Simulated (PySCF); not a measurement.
# C7H12B+: a tour of settings, part 2 of 3

PySCF 2.14.0. Atoms count from 0. Earlier steps stand in the parts before.

## Step 3: Excited states and response: PBE0/def2-SVPD

The job: settings as JSON, then the geometry in Å.

```
{"job": {"kind": "uv", "xc": "PBE0", "basis": "def2-SVPD", "nstates": 25, "ntriplets": 2, "tda": true, "grid": 1}, "charge": 1, "multiplicity": 1}
C     -2.709966    -1.334763     0.458228
B     -2.019103    -0.125970    -0.279126
C     -2.869218     0.912660    -1.097237
C     -0.542191     0.009782    -0.181710
C      0.685671     0.080051    -0.077111
C      2.038053     0.154042     0.026998
C      2.652630     0.957141     1.089820
C      2.883931    -0.571150    -0.926124
H     -2.062646    -1.885729     1.132437
H     -3.583523    -0.991194     1.007856
H     -3.080838    -2.029545    -0.295095
H     -2.431652     1.120684    -2.071089
H     -3.898485     0.598143    -1.236000
H     -2.881002     1.862852    -0.562852
H      3.647019     0.592909     1.341785
H      2.023779     1.022817     1.976065
H      2.773813     1.980631     0.717454
H      2.347803    -0.869822    -1.824162
H      3.248039    -1.481483    -0.436714
H      3.772735     0.008622    -1.176159
```

Method: TDA PBE0/def2-SVPD, vertical, gas phase, core orbitals frozen in the response.

The log of the run:

```text
final grid: 71104 points
cycle   1  E = -297.8408305762  dE =  1.033e+00  |g| = 5.276e-01  |ddm| = 1.646e+01
cycle   2  E = -297.6026624102  dE =  2.382e-01  |g| = 1.029e+00  |ddm| = 2.975e+00
cycle   3  E = -297.9088780859  dE = -3.062e-01  |g| = 1.998e-01  |ddm| = 2.194e+00
cycle   4  E = -297.9187313176  dE = -9.853e-03  |g| = 9.489e-02  |ddm| = 4.953e-01
cycle   5  E = -297.9208087424  dE = -2.077e-03  |g| = 3.444e-02  |ddm| = 2.465e-01
cycle   6  E = -297.9211405314  dE = -3.318e-04  |g| = 4.752e-03  |ddm| = 1.048e-01
cycle   7  E = -297.9211468020  dE = -6.271e-06  |g| = 1.298e-03  |ddm| = 1.560e-02
cycle   8  E = -297.9211473235  dE = -5.214e-07  |g| = 4.286e-04  |ddm| = 3.758e-03
cycle   9  E = -297.9211473774  dE = -5.389e-08  |g| = 1.249e-04  |ddm| = 1.434e-03
cycle  10  E = -297.9211473818  dE = -4.411e-09  |g| = 5.955e-05  |ddm| = 5.721e-04
cycle  11  E = -297.9211473827  dE = -9.771e-10  |g| = 1.626e-05  |ddm| = 2.546e-04
converged SCF energy = -297.9211473827

Static polarisability (au): isotropic 110.537, principal 75.153 79.268 177.189

Singlet excitations
state   eV       nm        f      main configurations
  1   3.3881    365.9   0.00003   H-1->L 0.98
  2   3.9183    316.4   0.23770   H->L 0.91
  3   4.5268    273.9   0.03797   H-2->L 0.97
  4   5.0569    245.2   0.26117   H-3->L 0.80, H-1->L+1 0.09
  5   5.1319    241.6   0.00368   H->L+1 0.97
  6   5.1848    239.1   0.00128   H-4->L 0.99
  7   5.7114    217.1   0.00584   H-7->L 0.94
  8   5.9366    208.8   0.00003   H-6->L 0.95
  9   6.1549    201.4   0.00964   H-2->L+1 0.70, H-5->L 0.14
 10   6.1585    201.3   0.00648   H-9->L 0.33, H-2->L+1 0.25, H-5->L 0.17
 11   6.1706    200.9   0.01628   H-5->L 0.52, H-9->L 0.23, H-10->L 0.08
 12   6.3084    196.5   0.00023   H-3->L+1 0.93
 13   6.3396    195.6   0.00687   H-8->L 0.85, H-9->L 0.10
 14   6.8520    180.9   0.16024   H-10->L 0.72, H-9->L 0.25
 15   7.0616    175.6   1.41630   H-1->L+1 0.65
 16   7.3817    168.0   0.13979   H-4->L+1 0.97
 17   7.4789    165.8   0.00144   H-5->L+1 0.93
 18   7.7624    159.7   0.00181   H-12->L 0.63, H-11->L 0.34
 19   8.1435    152.2   0.00553   H-8->L+1 0.98
 20   8.2875    149.6   0.01678   H-6->L+1 0.84
 21   8.3972    147.6   0.00296   H-7->L+1 0.94
 22   8.5404    145.2   0.01315   H->L+2 0.95
 23   8.8019    140.9   0.04961   H-11->L 0.53, H-12->L 0.31
 24   8.8117    140.7   0.00470   H-13->L 0.83, H-9->L+1 0.12
 25   8.8617    139.9   0.01207   H-9->L+1 0.74, H-13->L 0.10, H-1->L+3 0.08

Triplet excitations (Tamm-Dancoff, eV): 2.7691 2.9840
```

Run time: 53 s. Hardware: 1 thread of Arm Neoverse V1, shared host; peak memory 1 GiB.

Frontier orbitals and where they lie:

```tsv
orbital	eV	atoms
HOMO−3	-14.10	C4 21 %, C2 17 %, C3 14 %
HOMO−2	-13.80	C0 24 %, C2 20 %, B1 17 %
HOMO−1	-13.60	C3 40 %, C4 33 %, B1 5 %
HOMO	-12.91	C0 21 %, B1 21 %, C2 21 %
LUMO	-8.42	C5 34 %, C3 24 %, C4 12 %
LUMO+1	-6.19	B1 26 %, C4 24 %, C3 22 %
LUMO+2	-3.42	C4 15 %, C6 13 %, C7 13 %
```

With each of the 25 states as a Gaussian band of 0.4 eV half-width at 1/e, the curve within the window shown has maxima at 315 nm (ε 9,800), 245 nm (ε 11,000), 175 nm (ε 65,000), 142 nm (ε 3,300) L/(mol cm). Beyond the last state computed it falls off for lack of states. The curve at chosen wavelengths:

(nm, ε (L/mol/cm)): (135, 1318), (147, 2372), (160, 6398), (172, 59055), (184, 34955), (197, 3674), (209, 1340), (222, 2392), (234, 7813), (246, 11050), (259, 7778), (271, 4621), (283, 4521), (296, 7019), (308, 9333), (320, 9594), (333, 7546), (345, 4921), (357, 2740), (370, 1262), (382, 557), (395, 211), (407, 81), (419, 30), (432, 10), (444, 4)

Leading natural transition orbitals of singlet state 15: the hole lies on C3 36 %; C4 27 %; H13 7 %; the particle on B1 46 %; C4 20 %; C3 11 %.

Leading natural transition orbitals of singlet state 1: the hole lies on C3 48 %; C4 33 %; the particle on C3, C5 about 35 % each.

Further results of this job:

```tsv
property	computed
polarisability (Å³)	16.38
HOMO–LUMO gap (eV)	4.49
−ε(HOMO) (eV)	12.91
```

Orbitals, density, ELF and potential are computed afterwards from the orbital file.

Frontier orbitals at PBE0/def2-SVPD, with the share of their density that lies nearest to each atom:

```tsv
orbital	energy (eV)	lies on
HOMO	-12.91	B1 21 %; C0, C2 about 17 % each; C4 10 %
LUMO	-8.42	C5 39 %; C3 29 %
```

ELF in a plane through or near 6 of the atoms.

Values, 10 rows by 14 columns:
```
0.00 0.00 0.00 0.00 0.00 0.00 0.00 0.00 0.00 0.00 0.00 0.00 0.00 0.00
0.00 0.00 0.00 0.00 0.00 0.00 0.00 0.00 0.00 0.02 0.01 0.00 0.00 0.00
0.00 0.00 0.00 0.00 0.00 0.00 0.00 0.00 0.24 0.61 0.18 0.07 0.00 0.00
0.00 0.00 0.00 0.04 0.04 0.03 0.23 0.02 0.08 0.77 0.78 0.28 0.01 0.00
0.00 0.00 0.01 0.03 0.35 0.54 0.75 0.53 0.57 0.93 0.54 0.27 0.01 0.00
0.00 0.00 0.10 0.29 0.87 0.49 0.16 0.53 0.93 0.08 0.28 0.09 0.01 0.00
0.00 0.00 0.02 0.28 0.45 0.19 0.61 0.49 0.25 0.65 0.52 0.71 0.13 0.00
0.00 0.00 0.00 0.59 0.72 0.01 0.02 0.01 0.01 0.96 0.99 0.10 0.01 0.00
0.00 0.00 0.00 0.00 0.00 0.00 0.00 0.00 0.00 0.35 0.51 0.01 0.00 0.00
0.00 0.00 0.00 0.00 0.00 0.00 0.00 0.00 0.00 0.00 0.00 0.00 0.00 0.00
```
The map spans 13.0 Å across and 9.3 Å up, centred on the molecule. Atoms in the plane (x, y in Å): C0 (2.7, 1.3), B1 (2.0, 0.0), C3 (0.5, 0.0), C4 (-0.7, 0.0), C5 (-2.0, 0.0), H13 (2.8, -2.0).

log10 of the density (e/Å³) in the same plane.

Ten even steps from '0' (-4.0) to '9' (0.9):
```
0000000000000000000000000000
0000000000000000000000000000
0000000000000000122222100000
0000000000000001234433210000
0000011111000012455554321000
0000123333222233567776532000
0000133444444444578887642100
0001234556666655678987642100
0012345567777777778876542100
0012456688888888888876532100
0012456789888888878765542100
0012356777777777777776543100
0002345676666666667777643100
0001245665444444457886543100
0000134554333333357876432100
0000012332110011245655321000
0000001111000000134443210000
0000000000000000012222100000
0000000000000000000000000000
0000000000000000000000000000
```
The map spans 13.0 Å across and 9.3 Å up, centred on the molecule. Atoms in the plane (x, y in Å): C0 (2.7, 1.3), B1 (2.0, 0.0), C3 (0.5, 0.0), C4 (-0.7, 0.0), C5 (-2.0, 0.0), H13 (2.8, -2.0).

On the surface of density 0.002 e/bohr³ the electrostatic potential runs from 3.04 to 5.30 V.

## Step 4: Shielding tensors: PBE0/def2-SVPD

The job, as its differences from that of step 3:

```diff
@@ -1,2 +1,2 @@
-{"job": {"kind": "uv", "xc": "PBE0", "basis": "def2-SVPD", "nstates": 25, "ntriplets": 2, "tda": true, "grid": 1}, "charge": 1, "multiplicity": 1}
+{"job": {"kind": "nmr", "xc": "PBE0", "basis": "def2-SVPD", "pop": false, "scf": {"aux": "def2-universal-jfit", "max_cycle": 83}}, "charge": 1, "multiplicity": 1}
 C     -2.709966    -1.334763     0.458228
```

Level: GIAO PBE0/def2-SVPD NMR shielding, non-relativistic, gas phase.

The log of the run:

```text
final grid: 154128 points
cycle   1  E = -297.8403450473  dE =  1.032e+00  |g| = 5.275e-01  |ddm| = 1.644e+01
cycle   2  E = -297.6021585901  dE =  2.382e-01  |g| = 1.029e+00  |ddm| = 2.975e+00
cycle   3  E = -297.9083792254  dE = -3.062e-01  |g| = 1.997e-01  |ddm| = 2.191e+00
cycle   4  E = -297.9182215920  dE = -9.842e-03  |g| = 9.491e-02  |ddm| = 4.946e-01
cycle   5  E = -297.9203002234  dE = -2.079e-03  |g| = 3.444e-02  |ddm| = 2.464e-01
cycle   6  E = -297.9206318854  dE = -3.317e-04  |g| = 4.754e-03  |ddm| = 1.047e-01
cycle   7  E = -297.9206381626  dE = -6.277e-06  |g| = 1.299e-03  |ddm| = 1.554e-02
cycle   8  E = -297.9206386844  dE = -5.218e-07  |g| = 4.286e-04  |ddm| = 3.761e-03
cycle   9  E = -297.9206387383  dE = -5.387e-08  |g| = 1.251e-04  |ddm| = 1.427e-03
cycle  10  E = -297.9206387427  dE = -4.422e-09  |g| = 5.952e-05  |ddm| = 5.704e-04
cycle  11  E = -297.9206387436  dE = -9.757e-10  |g| = 1.625e-05  |ddm| = 2.536e-04
converged SCF energy = -297.9206387436

GIAO shielding tensors (ppm)
atom      isotropic    diamagn.    paramagn.     s11        s22        s33       span
  0 C      176.993     256.760     -79.767    149.902    184.509    196.566     46.664
  1 B       39.539     227.544    -188.004    -34.081     29.387    123.312    157.393
  2 C      179.192     245.375     -66.183    154.244    187.278    196.053     41.808
  3 C      -34.686     240.150    -274.835   -108.593    -31.607     36.144    144.737
  4 C       52.297     211.927    -159.630      0.941      4.107    151.844    150.903
  5 C      -37.900     316.625    -354.525   -185.644    -97.973    169.917    355.560
  6 C      158.793     281.170    -122.377    126.725    166.489    183.166     56.441
  7 C      157.459     284.980    -127.522    124.549    165.593    182.234     57.685
  8 H       30.051      39.260      -9.209     26.186     29.154     34.815      8.629
  9 H       29.847      30.109      -0.263     26.074     28.393     35.073      9.000
 10 H       30.265      31.407      -1.142     26.491     28.251     36.053      9.563
 11 H       30.153      30.983      -0.830     26.286     28.513     35.660      9.375
 12 H       29.717      27.076       2.642     26.102     28.960     34.090      7.989
 13 H       30.489      31.367      -0.878     26.708     28.234     36.525      9.816
 14 H       28.155      20.912       7.243     24.776     28.061     31.629      6.853
 15 H       28.214      35.614      -7.400     24.435     27.799     32.408      7.973
 16 H       28.543      25.983       2.559     25.276     26.487     33.866      8.590
 17 H       28.221      35.317      -7.096     24.387     28.049     32.227      7.841
 18 H       28.465      26.318       2.146     25.326     26.508     33.560      8.234
 19 H       28.125      20.980       7.145     24.830     27.636     31.910      7.080
```

Wall time 41 s (1 thread of Arm Neoverse V1, shared host); peak memory 1.1 GiB.

A normal end doesn't make this result sound: the fitting basis def2-universal-jfit is not made for Coulomb and exchange fitting here.

## Step 5: NMR shieldings: wB97X-D/6-31G

The job, as its differences from that of step 4:

```diff
@@ -1,2 +1,2 @@
-{"job": {"kind": "nmr", "xc": "PBE0", "basis": "def2-SVPD", "pop": false, "scf": {"aux": "def2-universal-jfit", "max_cycle": 83}}, "charge": 1, "multiplicity": 1}
+{"job": {"kind": "nmr", "xc": "wB97X-D", "basis": "6-31G", "pop": false}, "charge": 1, "multiplicity": 1}
 C     -2.709966    -1.334763     0.458228
```

Level: GIAO wB97X-D/6-31G NMR shielding, non-relativistic, gas phase.

The log of the run:

```text
coarse grid: 16128 points
cycle   1  E = -298.3370439915  dE =  1.484e+00  |g| = 4.606e-01  |ddm| = 4.105e+00
cycle   2  E = -298.3464400099  dE = -9.396e-03  |g| = 4.750e-01  |ddm| = 1.317e+00
cycle   3  E = -298.4047704749  dE = -5.833e-02  |g| = 9.159e-02  |ddm| = 6.247e-01
cycle   4  E = -298.4068514442  dE = -2.081e-03  |g| = 4.809e-02  |ddm| = 1.358e-01
cycle   5  E = -298.4074885475  dE = -6.371e-04  |g| = 5.124e-03  |ddm| = 6.303e-02
cycle   6  E = -298.4075064624  dE = -1.791e-05  |g| = 2.327e-03  |ddm| = 1.378e-02
cycle   7  E = -298.4075113191  dE = -4.857e-06  |g| = 1.101e-03  |ddm| = 6.368e-03
final grid: 154128 points
cycle   8  E = -298.3382476899  dE = -1.548e-04  |g| = 7.465e-03  |ddm| = 5.987e-02
cycle   9  E = -298.3382579505  dE = -1.026e-05  |g| = 5.274e-03  |ddm| = 1.192e-02
cycle  10  E = -298.3382651983  dE = -7.248e-06  |g| = 8.470e-04  |ddm| = 5.149e-03
cycle  11  E = -298.3382654365  dE = -2.382e-07  |g| = 7.152e-04  |ddm| = 1.806e-03
cycle  12  E = -298.3382655961  dE = -1.595e-07  |g| = 1.455e-04  |ddm| = 9.283e-04
cycle  13  E = -298.3382656096  dE = -1.358e-08  |g| = 5.795e-05  |ddm| = 2.871e-04
cycle  14  E = -298.3382656139  dE = -4.253e-09  |g| = 2.414e-05  |ddm| = 1.892e-04
cycle  15  E = -298.3382656143  dE = -4.075e-10  |g| = 6.796e-06  |ddm| = 5.720e-05
converged SCF energy = -298.3382656143

GIAO shielding tensors (ppm)
atom      isotropic    diamagn.    paramagn.     s11        s22        s33       span
  0 C      185.513     250.468     -64.955    158.744    194.986    202.810     44.065
  1 B       50.090     199.805    -149.715    -25.787     45.417    130.641    156.428
  2 C      187.748     250.309     -62.562    163.459    196.470    203.314     39.855
  3 C      -25.621     268.191    -293.812    -91.959    -25.192     40.289    132.248
  4 C       62.407     263.248    -200.841      3.896      9.295    174.032    170.136
  5 C      -32.185     262.991    -295.176   -184.635    -89.050    177.130    361.764
  6 C      163.693     248.669     -84.976    129.677    169.472    191.931     62.254
  7 C      162.519     248.059     -85.540    127.703    168.507    191.347     63.644
  8 H       31.360      31.504      -0.144     27.238     30.179     36.663      9.425
  9 H       30.930      29.179       1.751     26.935     29.373     36.482      9.547
 10 H       31.316      29.129       2.187     27.538     29.009     37.402      9.864
 11 H       31.382      30.280       1.102     27.432     29.442     37.272      9.840
 12 H       30.876      29.079       1.797     26.871     30.003     35.756      8.885
 13 H       31.639      29.847       1.792     27.897     29.026     37.994     10.097
 14 H       29.309      28.594       0.715     25.741     29.111     33.074      7.334
 15 H       29.241      29.195       0.046     25.206     28.558     33.959      8.753
 16 H       29.591      28.104       1.486     26.584     27.115     35.073      8.490
 17 H       29.248      28.898       0.350     25.128     28.745     33.871      8.743
 18 H       29.509      27.827       1.683     26.522     27.231     34.775      8.253
 19 H       29.246      28.071       1.175     25.733     28.702     33.303      7.570
```

Wall time 14 s (1 thread of Arm Neoverse V1, shared host); peak memory 0.76 GiB.

Shifts follow as δ = σ(reference) − σ, with reference shieldings (ppm) from runs at the same level and on the same kind of geometry: 1H TMS 33.17, 13C TMS 202.4. The references are single molecules in the gas phase. Atoms listed in one row are averaged.

```tsv
atoms	environment	σ (ppm)	δ (ppm)
C5	carbocation centre	-32.2	234.6
C3	alkyne carbon	-25.6	228.0
C4	alkyne carbon	62.4	140.0
C6, C7	methyl carbon	163.1	39.3
C0, C2	methyl carbon bonded to B	186.6	15.7
H14, H15, H16, H17, H18, H19	hydrogen on a methyl carbon	29.36	3.81
H8, H9, H10, H11, H12, H13	hydrogen on a methyl carbon bonded to B	31.25	1.92
B1	boron bonded to 3 C	50.1	–
```

(Continued in part 3 of 3.)
